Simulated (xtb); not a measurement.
# [C3H12SSi2]+ ((Me)3Si-S-SiH3) at 3 levels

Wanted: a comparison of 3 runs (GFN2-xTB, GFN0-xTB, GFN1-xTB) of [C3H12SSi2]+ ((Me)3Si-S-SiH3). 

The results are computed with xtb 6.7.1.

1 further run of the same task is left out (set aside as unsound or not needed).

## Step 1: The molecule

[C3H12SSi2]+: 18 atoms, total charge +1, spin state doublet. The coordinates come from a GFN2-xTB relaxation. That shape belongs to the parent species and isn't relaxed for this state.

Some bond lengths: Si1–C2 1.905 Å, Si1–C3 1.899 Å, Si1–C4 1.905 Å, Si1–S5 2.189 Å, S5–Si6 2.134 Å, C2–H7 1.086 Å, C2–H8 1.085 Å, C2–H9 1.086 Å, C3–H10 1.085 Å, C3–H11 1.085 Å, C3–H12 1.085 Å, C4–H13 1.086 Å, C4–H14 1.086 Å, C4–H15 1.085 Å, Si6–H16 1.460 Å, Si6–H17 1.452 Å. Some angles: C2–Si1–C3 111.6°, C2–Si1–C4 110.6°, C2–Si1–S5 109.7°, C3–Si1–C4 111.5°, C3–Si1–S5 104.6°, C4–Si1–S5 108.6°, Si1–S5–Si6 105.1°, Si1–C2–H7 111.4°, Si1–C2–H8 110.9°, Si1–C2–H9 111.2°.

## Step 2: Energy and gradient at GFN2-xTB (run 1)

The input, input.xyz:

```xyz
18
(Me)3Si-S-SiH3
Si     0.28314000     0.24961000     0.46148000
C      1.32195000    -1.11966000    -0.35928000
C      0.82502000     0.55903000     2.25537000
C      0.34409000     1.84833000    -0.57257000
S     -1.80070000    -0.40174000     0.62088000
Si    -2.28051000    -1.20937000    -1.29482000
H      1.03042000    -1.27216000    -1.39469000
H      2.37738000    -0.86628000    -0.34661000
H      1.20335000    -2.06634000     0.15970000
H      1.84028000     0.93984000     2.29677000
H      0.78574000    -0.35454000     2.84004000
H      0.17540000     1.28157000     2.73847000
H     -0.29427000     2.61397000    -0.14223000
H      0.00892000     1.67845000    -1.59166000
H      1.35276000     2.24566000    -0.61933000
H     -1.87275000    -0.26830000    -2.33350000
H     -3.72101000    -1.38188000    -1.24376000
H     -1.57923000    -2.47621000    -1.47425000
```

Command:

```console
$ xtb input.xyz --chrg 1 --uhf 1 --json --grad > xtb.out
```

The log of the run:

```text
* xtb version 6.7.1
[...]
          :  # basis functions                  54          :
[...]
          :  # electrons                        37          :
[...]
          :  Hamiltonian                  GFN2-xTB          :
[...]
          :  net charge                          1          :
          :  unpaired electrons                  1          :
[...]
   *** convergence criteria satisfied after 18 iterations ***
[...]
         ::                     SUMMARY                     ::
         :::::::::::::::::::::::::::::::::::::::::::::::::::::
         :: total energy             -18.816874015296 Eh    ::
         :: gradient norm              0.039839355915 Eh/a0 ::
         :: HOMO-LUMO gap              5.354966036889 eV    ::
         ::.................................................::
         :: SCC energy               -19.053668024870 Eh    ::
         :: -> isotropic ES            0.109156469761 Eh    ::
         :: -> anisotropic ES         -0.007745379907 Eh    ::
         :: -> anisotropic XC          0.006470921964 Eh    ::
         :: -> dispersion             -0.012635410262 Eh    ::
         :: repulsion energy           0.236794009574 Eh    ::
         :: add. restraining           0.000000000000 Eh    ::
         :: total charge               0.999999999999 e     ::
         :::::::::::::::::::::::::::::::::::::::::::::::::::::
[...]
        19        1.0545           -0.5649114             -15.3720 (HOMO)
        20                         -0.3681200             -10.0171 (LUMO)
[...]
          | TOTAL ENERGY              -18.816874015296 Eh   |
          | GRADIENT NORM               0.039839355915 Eh/α |
          | HOMO-LUMO GAP               5.354966036889 eV   |
           -------------------------------------------------
[...]
```

Standard error:

```text
normal termination of xtb
```

Run time: 0.054 s. Hardware: 1 thread of Arm Neoverse N1, shared host.

## Step 3: Energy and forces at GFN0-xTB (run 2)

The input, xtb.inp:

```
$chrg 1
$spin 1
$end
```

The input, mol.coord:

```
$coord
      0.535057054927      0.471694537968      0.872070811992  si
      2.498123450449     -2.115850752698     -0.678940802056  c
      1.559061847339      1.056413595450      4.262031609697  c
      0.650235862222      3.492837487930     -1.082000487177  c
     -3.402829832614     -0.759178573307      1.173293156258  s
     -4.309539324470     -2.285378083339     -2.446855180688  si
      1.947211593337     -2.404033986704     -2.635582128754  h
      4.492597094163     -1.637031947241     -0.654997972057  h
      2.274001932068     -3.904816680359      0.301789262103  h
      3.477625192626      1.776040200968      4.340266271257  h
      1.484833405163     -0.669983500225      5.366897782982  h
      0.331457962259      2.421816309537      5.174958300504  h
     -0.556089706694      4.939687397988     -0.268775746706  h
      0.016856357032      3.171810813878     -3.007801483522  h
      2.556345912349      4.243682369027     -1.170364080764  h
     -3.538984599893     -0.507013519237     -4.409675911814  h
     -7.031689806994     -2.611374737098     -2.350365764765  h
     -2.984312187793     -4.679358727060     -2.785928739230  h
$end
```

Command:

```console
$ xtb --input xtb.inp --gfn0 --grad --json -P 1 -- mol.coord > xtb.out 2> xtb.err
```

The log of the run:

```text
* xtb version 6.7.1
[...]
          :  # basis functions                  66          :
[...]
          :  # electrons                        37          :
[...]
 Zeroth order Hamiltonian       ...        0 min,  0.001 sec ( 12.357%)
[...]
         ::                     SUMMARY                     ::
         :::::::::::::::::::::::::::::::::::::::::::::::::::::
         :: total energy             -18.256441825220 Eh    ::
         :: gradient norm              0.023487473624 Eh/a0 ::
         :: HOMO-LUMO gap              4.967257323571 eV    ::
         ::.................................................::
         :: H0 energy                -19.729299144541 Eh    ::
         :: repulsion energy           0.265414436577 Eh    ::
         :: electrostat energy         1.213229134750 Eh    ::
         :: -> Gsolv                   0.000000000000 Eh    ::
         ::    -> Gsasa                0.000000000000 Eh    ::
         ::    -> Gshift               0.000000000000 Eh    ::
         :: dispersion energy         -0.005786252006 Eh    ::
         :: short-range corr.          0.000000000000 Eh    ::
         :: add. restraining           0.000000000000 Eh    ::
         :: total charge               1.000000000000 e     ::
         :::::::::::::::::::::::::::::::::::::::::::::::::::::
[...]
        19        1.0077           -0.4234019             -11.5214 (HOMO)
        20                         -0.2408586              -6.5541 (LUMO)
[...]
          | TOTAL ENERGY              -18.256441825220 Eh   |
          | GRADIENT NORM               0.023487473624 Eh/α |
          | HOMO-LUMO GAP               4.967257323571 eV   |
           -------------------------------------------------
[...]
```

Standard error:

```text
normal termination of xtb
```

It took 0.042 s on 1 thread of Arm Neoverse N1, shared host.

## Step 4: Energy and forces at GFN1-xTB (run 3)

mol.coord is that of step 3.

Command:

```console
$ xtb mol.coord --grad --gfn 1 -c 1 -u 1 | tee mol.out
```

The log of the run:

```text
* xtb version 6.7.1
[...]
          :  # basis functions                  66          :
[...]
          :  # electrons                        37          :
[...]
          :  Hamiltonian                  GFN1-xTB          :
[...]
          :  net charge                          1          :
          :  unpaired electrons                  1          :
[...]
   *** convergence criteria satisfied after 19 iterations ***
[...]
         ::                     SUMMARY                     ::
         :::::::::::::::::::::::::::::::::::::::::::::::::::::
         :: total energy             -19.813106388273 Eh    ::
         :: gradient norm              0.035619173364 Eh/a0 ::
         :: HOMO-LUMO gap              6.368645838182 eV    ::
         ::.................................................::
         :: SCC energy               -20.039213920709 Eh    ::
         :: -> electrostatic           0.076813197983 Eh    ::
         :: repulsion energy           0.234859882424 Eh    ::
         :: dispersion energy         -0.008752349989 Eh    ::
         :: halogen bond corr.         0.000000000000 Eh    ::
         :: add. restraining           0.000000000000 Eh    ::
         :: total charge               1.000000000307 e     ::
         :::::::::::::::::::::::::::::::::::::::::::::::::::::
[...]
        19        1.2614           -0.5961216             -16.2213 (HOMO)
        20                         -0.3620782              -9.8526 (LUMO)
[...]
          | TOTAL ENERGY              -19.813106388273 Eh   |
          | GRADIENT NORM               0.035619173364 Eh/α |
          | HOMO-LUMO GAP               6.368645838182 eV   |
           -------------------------------------------------
[...]
```

Standard error:

```text
normal termination of xtb
```

Run time: 0.068 s. Hardware: 1 thread of Arm Neoverse N1, shared host.

## Step 5: All runs side by side

| run | level | energy (Eh) | HOMO energy (eV) | LUMO energy (eV) | dispersion energy (kJ/mol) | wall time |
| --- | --- | --- | --- | --- | --- | --- |
| 1 | GFN2-xTB | -18.816874 | -15.37 | -10.02 | -33.17 | 0.054 s |
| 2 | GFN0-xTB | -18.256442 | -11.52 | -6.55 | -15.19 | 0.042 s |
| 3 | GFN1-xTB | -19.813106 | -16.22 | -9.85 | -22.98 | 0.068 s |

## Step 6: Results

```
                          quantity          value
               run 3: total energy   -19.81311 Eh
run 3: HOMO energy (partly filled)      -16.22 eV
                run 3: LUMO energy       -9.85 eV
          run 3: dispersion energy  -22.98 kJ/mol
   run 3: largest force on an atom     1.114 eV/Å
```

In words: Force-field and semi-empirical energies have zeros of their own, so their totals don't compare. All runs together took 0.16 s, the longest 0.068 s.
